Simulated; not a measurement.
# F4Fe: levels of theory, part 2 of 2

The task, for F4Fe: compare levels of theory; the runs are relaxing the atoms, batch in weak fields and harmonic vibrations.

DFT unrestricted wB97X-V, scalar-relativistic (X2C), Gaussian basis x2c-TZVPPall, and further levels as typed in the inputs. The steps go on from the part before.

## (9) Relaxing the atoms: unrestricted LDA (X2C), Gaussian basis x2c-TZVPPall

Contents of input.yaml:

```yaml
relax:
  f_tol: 0.001
  max_steps: 200
crystal:
  periodic: [false, false, false]
  atoms:
    - { symbol: Fe, position_ang: [-0.003189, -0.01603, -0.015352] }
    - { symbol: F, position_ang: [1.57473, -0.002167, 0.706203] }
    - { symbol: F, position_ang: [-1.581928, 0.020108, 0.702687] }
    - { symbol: F, position_ang: [0.004222, 1.578179, -0.710034] }
    - { symbol: F, position_ang: [-0.000163, -1.569991, -0.714503] }
magnetization:
  spin_polarized: true
  initial_magnetization: 4
basis:
  gaussian: { orbitals: x2c-TZVPPall }
hamiltonian:
  xc: lda
```

Started as:

```sh
$ dft run input.yaml --threads 4 --pin off --max-ram 8192MiB --backend cpu --events-out ev --progress --plain --runs-dir out
```

Log, shortened:

```text
Warning: RAYON_NUM_THREADS=4 ignored (pool sized by the plan → 4); use --threads N
[...]
Functional definition: SPW92
[...]
1098 factors; their error is unknown
[...]
mean field -45378.33599397 eV, -1667.6230892376 hartree, gradient 1.2e-5 eV, S^2 6.026521; 0 other end points of the search recorded, 0 dependent functions left out
[...]
reference -45378.33602955 eV, -1667.6230905452 hartree; 33, 29 occupied and 155, 159 virtual orbitals, 1098 factors
relax step   1: F+E_penalty+E_count = -45378.33599397 eV  Δ(F+E_penalty+E_count) = +0.000e0 eV  max|allowed force component| = 1.002e0 eV/Å  Δτ_max = 0.0000 Å  (53 SCF iters, accepted)
[...]
relax step   5: F+E_penalty+E_count = -45378.46666463 eV  Δ(F+E_penalty+E_count) = -1.192e-4 eV  max|allowed force component| = 4.094e-3 eV/Å  Δτ_max = 0.0027 Å  (30 SCF iters, accepted)
[...]
relax step   6: F+E_penalty+E_count = -45378.46666568 eV  Δ(F+E_penalty+E_count) = -1.045e-6 eV  max|allowed force component| = 7.023e-5 eV/Å  Δτ_max = 0.0002 Å  (23 SCF iters, accepted)
1098 factors; their error is unknown
[...]
mean field -45378.46666568 eV, -1667.6278913343 hartree, gradient 2.0e-5 eV, S^2 6.020521; 1 other end points of the search recorded, 0 dependent functions left out
[...]
reference -45378.46670185 eV, -1667.6278926634 hartree; 33, 29 occupied and 155, 159 virtual orbitals, 1098 factors
Total energy: -45378.46670185 eV, -1667.6278926634 hartree
Relativity: scalar
Atom 0 at    -0.001265     0.002013    -0.006196 Å, force    -0.000007     0.000070    -0.000024 eV/Å
Atom 1 at     1.599931    -0.004764     0.552395 Å, force    -0.000006    -0.000068     0.000012 eV/Å
Atom 2 at    -1.604560     0.008796     0.546343 Å, force     0.000006    -0.000067     0.000014 eV/Å
Atom 3 at     0.006563     1.604273    -0.561712 Å, force     0.000003     0.000029    -0.000035 eV/Å
Atom 4 at    -0.006997    -1.600218    -0.561829 Å, force     0.000004     0.000036     0.000034 eV/Å
Dipole moment:     0.000000    -0.000005     0.000005 e Å
```

Run time: 12 s. Hardware: 4 threads of Arm Neoverse V2, shared host; peak memory 0.32 GiB.

Relaxation path:

| step | energy from step 1 (eV) | largest force component (eV/Å) |
| --- | --- | --- |
| 1 | 0.0000 | 1.0021 |
| 2 | -0.0732 | 0.5323 |
| 3 | -0.1217 | 0.1660 |
| 4 | -0.1306 | 0.0399 |
| 5 | -0.1307 | 0.0041 |
| 6 | -0.1307 | 0.0001 |

Step 1 is the start.

Before: Bond lengths: Fe1–F2 1.735 Å, Fe1–F3 1.735 Å, Fe1–F4 1.739 Å, Fe1–F5 1.704 Å. Angles: F2–Fe1–F3 130.9°, F2–Fe1–F4 98.9°, F2–Fe1–F5 100.2°, F3–Fe1–F4 98.6°, F3–Fe1–F5 101.0°, F4–Fe1–F5 132.2°.

After: Bond lengths: Fe1–F2 1.696 Å, Fe1–F3 1.696 Å, Fe1–F4 1.696 Å, Fe1–F5 1.696 Å. Angles: F2–Fe1–F3 141.8°, F2–Fe1–F4 96.2°, F2–Fe1–F5 96.2°, F3–Fe1–F4 96.2°, F3–Fe1–F5 96.2°, F4–Fe1–F5 141.8°.

## (10) Batch in weak fields

It takes final geometries of earlier steps.

Contents of input.yaml:

```yaml
magnetization:
  spin_polarized: true
  initial_magnetization: 4
hamiltonian:
  xc: lda
batch:
  members: [f0p.yaml, f0m.yaml, f1p.yaml, f1m.yaml, f2p.yaml, f2m.yaml]
output:
  forces: true
# f0m.yaml, one of 6 members:
crystal:
  periodic: [false, false, false]
  atoms:
    - { symbol: Fe, position_ang: [-0.00126515, 0.00201265, -0.00619598] }
    - { symbol: F, position_ang: [1.59993148, -0.00476414, 0.55239486] }
    - { symbol: F, position_ang: [-1.60455993, 0.00879564, 0.54634323] }
    - { symbol: F, position_ang: [0.00656275, 1.60427302, -0.56171194] }
    - { symbol: F, position_ang: [-0.00699715, -1.60021817, -0.56182917] }
basis:
  gaussian:
    orbitals: x2c-TZVPPall
    point_charges:
      - { charge: 2.500062, position_ang: [59.998734, 0.00202, -0.0062] }
      - { charge: -2.500062, position_ang: [-60.001266, 0.00202, -0.0062] }
```

Log, shortened:

```text
Warning: RAYON_NUM_THREADS=4 ignored (pool sized by the plan → 4); use --threads N
[...]
[... 1 set-up line as earlier in the session ...]
[...]
Member 2: Total energy: -45378.46679005 eV, -1667.6278959048 hartree
Member 2: Relativity: scalar
Member 2: Atom 0 at    -0.001265     0.002013    -0.006196 Å, force    -0.000003     0.042431    -0.000014 eV/Å
Member 2: Atom 1 at     1.599931    -0.004764     0.552395 Å, force     0.000017    -0.003874     0.000026 eV/Å
Member 2: Atom 2 at    -1.604560     0.008796     0.546343 Å, force     0.000092    -0.003873    -0.000009 eV/Å
Member 2: Atom 3 at     0.006563     1.604273    -0.561712 Å, force    -0.000062    -0.017342     0.004663 eV/Å
Member 2: Atom 4 at    -0.006997    -1.600218    -0.561829 Å, force    -0.000044    -0.017350    -0.004665 eV/Å
Member 2: Dipole moment:     0.000000     0.008282     0.000004 e Å
Member 3: Total energy: -45378.46679025 eV, -1667.6278959123 hartree
[...]
Member 4: Atom 2 at    -1.604560     0.008796     0.546343 Å, force     0.004249    -0.000081    -0.006820 eV/Å
Member 4: Atom 3 at     0.006563     1.604273    -0.561712 Å, force     0.000027     0.004229    -0.006896 eV/Å
Member 4: Atom 4 at    -0.006997    -1.600218    -0.561829 Å, force    -0.000008    -0.004171    -0.006833 eV/Å
Member 4: Dipole moment:     0.000006    -0.000005     0.004933 e Å
Member 5: Total energy: -45378.46675638 eV, -1667.6278946673 hartree
Member 5: Relativity: scalar
Member 5: Atom 0 at    -0.001265     0.002013    -0.006196 Å, force    -0.000032     0.000067    -0.027474 eV/Å
Member 5: Atom 1 at     1.599931    -0.004764     0.552395 Å, force     0.004213    -0.000081     0.006892 eV/Å
Member 5: Atom 2 at    -1.604560     0.008796     0.546343 Å, force    -0.004179    -0.000045     0.006863 eV/Å
Member 5: Atom 3 at     0.006563     1.604273    -0.561712 Å, force    -0.000020    -0.004239     0.006819 eV/Å
Member 5: Atom 4 at    -0.006997    -1.600218    -0.561829 Å, force     0.000017     0.004298     0.006884 eV/Å
Member 5: Dipole moment:    -0.000006    -0.000005    -0.004922 e Å
```

Run time: 12 s. Hardware: 4 threads of Arm Neoverse V2, shared host; peak memory 0.83 GiB.

## (11) Harmonic vibrations

It takes the final geometry of step 10.

Contents of input.yaml:

```yaml
crystal:
  periodic: [false, false, false]
  atoms:
    - { symbol: Fe, position_ang: [-0.00126515, 0.00201265, -0.00619598] }
    - { symbol: F, position_ang: [1.59993148, -0.00476414, 0.55239486] }
    - { symbol: F, position_ang: [-1.60455993, 0.00879564, 0.54634323] }
    - { symbol: F, position_ang: [0.00656275, 1.60427302, -0.56171194] }
    - { symbol: F, position_ang: [-0.00699715, -1.60021817, -0.56182917] }
magnetization:
  spin_polarized: true
  initial_magnetization: 4
basis:
  gaussian: { orbitals: x2c-TZVPPall }
hamiltonian:
  xc: lda
phonons: {}
```

Started as:

```sh
$ dft run input.yaml --threads 4 --pin off --max-ram 8192MiB --backend cpu --events-out ev --progress --plain --runs-dir out
```

Log, shortened:

```text
Warning: RAYON_NUM_THREADS=4 ignored (pool sized by the plan → 4); use --threads N
[...]
[... 1 set-up line as earlier in the session ...]
[...]
1098 factors; their error is unknown
[...]
mean field -45378.46667112 eV, -1667.6278915343 hartree, gradient 3.1e-5 eV, S^2 6.020521; 0 other end points of the search recorded, 0 dependent functions left out
[...]
reference -45378.46670723 eV, -1667.6278928614 hartree; 33, 29 occupied and 155, 159 virtual orbitals, 1098 factors
[...]
1098 factors; their error is unknown
mean field -45378.46650241 eV, -1667.6278853341 hartree, gradient 1.1e-6 eV, S^2 6.020521; 0 other end points of the search recorded, 0 dependent functions left out
[...]
reference -45378.46653852 eV, -1667.6278866612 hartree; 33, 29 occupied and 155, 159 virtual orbitals, 1098 factors
[...]
1098 factors; their error is unknown
[...]
1098 factors; their error is unknown
[...]
mean field -45378.46666070 eV, -1667.6278911512 hartree, gradient 2.0e-6 eV, S^2 6.020502; 0 other end points of the search recorded, 0 dependent functions left out
[...]
reference -45378.46669681 eV, -1667.6278924783 hartree; 33, 29 occupied and 155, 159 virtual orbitals, 1098 factors
Total energy: -45378.46670723 eV, -1667.6278928614 hartree
Relativity: scalar
Atom 0 at    -0.001265     0.002013    -0.006196 Å, force     0.000000     0.000067    -0.000026 eV/Å
Atom 1 at     1.599931    -0.004764     0.552395 Å, force    -0.000045    -0.000063     0.000007 eV/Å
Atom 2 at    -1.604560     0.008796     0.546343 Å, force     0.000044    -0.000063     0.000007 eV/Å
Atom 3 at     0.006563     1.604273    -0.561712 Å, force    -0.000000    -0.000012    -0.000026 eV/Å
Atom 4 at    -0.006997    -1.600218    -0.561829 Å, force     0.000000     0.000071     0.000038 eV/Å
Dipole moment:    -0.000000    -0.000005     0.000006 e Å
Vibrations: 130.34 196.75 275.25 276.39 276.39 668.08 689.69 790.56 790.56 cm⁻¹, zero-point energy 0.253797 eV
```

Run time: 22 s. Hardware: 4 threads of Arm Neoverse V2, shared host; peak memory 0.27 GiB.

Harmonic frequencies from the force constants, with rigid motions projected out (i: imaginary):

```
mode  cm⁻¹  IR (km/mol)
   1   130          0.0
   2   197         28.4
   3   275          0.0
   4   276          3.8
   5   276          3.8
   6   668         37.7
   7   690          0.0
   8   790        161.2
   9   790        161.2
```

## (12) Summary of results

The summary covers parts 1 to 2.

| step | level | energy above the lowest (eV) | charge | 2S+1 typed | ⟨S²⟩ | dipole (D) | time |
| --- | --- | --- | --- | --- | --- | --- | --- |
| 2 | unrestricted wB97X-V (X2C), Gaussian basis x2c-TZVPPall | 0.000 | 0 | 5 | 6.03 | 0.00 | 74 s |
| 4 | unrestricted wB97X-V (X2C), Gaussian basis x2c-TZVPPall | 0.000 | 0 | 5 | 6.03 | 0.00 | 57 s |
| 5 | unrestricted B2PLYP (X2C), Gaussian basis x2c-TZVPPall | 0.000 | 0 | 5 | 6.09 | 0.00 | 2.2 min |
| 7 | unrestricted B2PLYP (X2C), Gaussian basis x2c-TZVPPall | 0.000 | 0 | 5 | 6.09 | 0.00 | 11 min |
| 9 | unrestricted LDA (X2C), Gaussian basis x2c-TZVPPall | 0.000 | 0 | 5 | 6.02 | 0.00 | 12 s |
| 11 | unrestricted LDA (X2C), Gaussian basis x2c-TZVPPall | 0.000 | 0 | 5 | 6.02 | 0.00 | 22 s |

Energies compare only among runs of one formula, size, charge, level and basis; each such set counts from its lowest member.

```
                      quantity            value
  mean polarisability (step 3)          4.88 Å³
 harmonic frequencies (step 4)  137 to 802 cm⁻¹
    zero-point energy (step 4)         0.260 eV
  mean polarisability (step 6)          4.42 Å³
 harmonic frequencies (step 7)  140 to 791 cm⁻¹
    zero-point energy (step 7)         0.261 eV
 mean polarisability (step 10)          5.16 Å³
harmonic frequencies (step 11)  130 to 790 cm⁻¹
   zero-point energy (step 11)         0.254 eV
```

In step 4 all modes are real: a minimum. In step 7 all modes are real: a minimum. In step 11 all modes are real: a minimum.
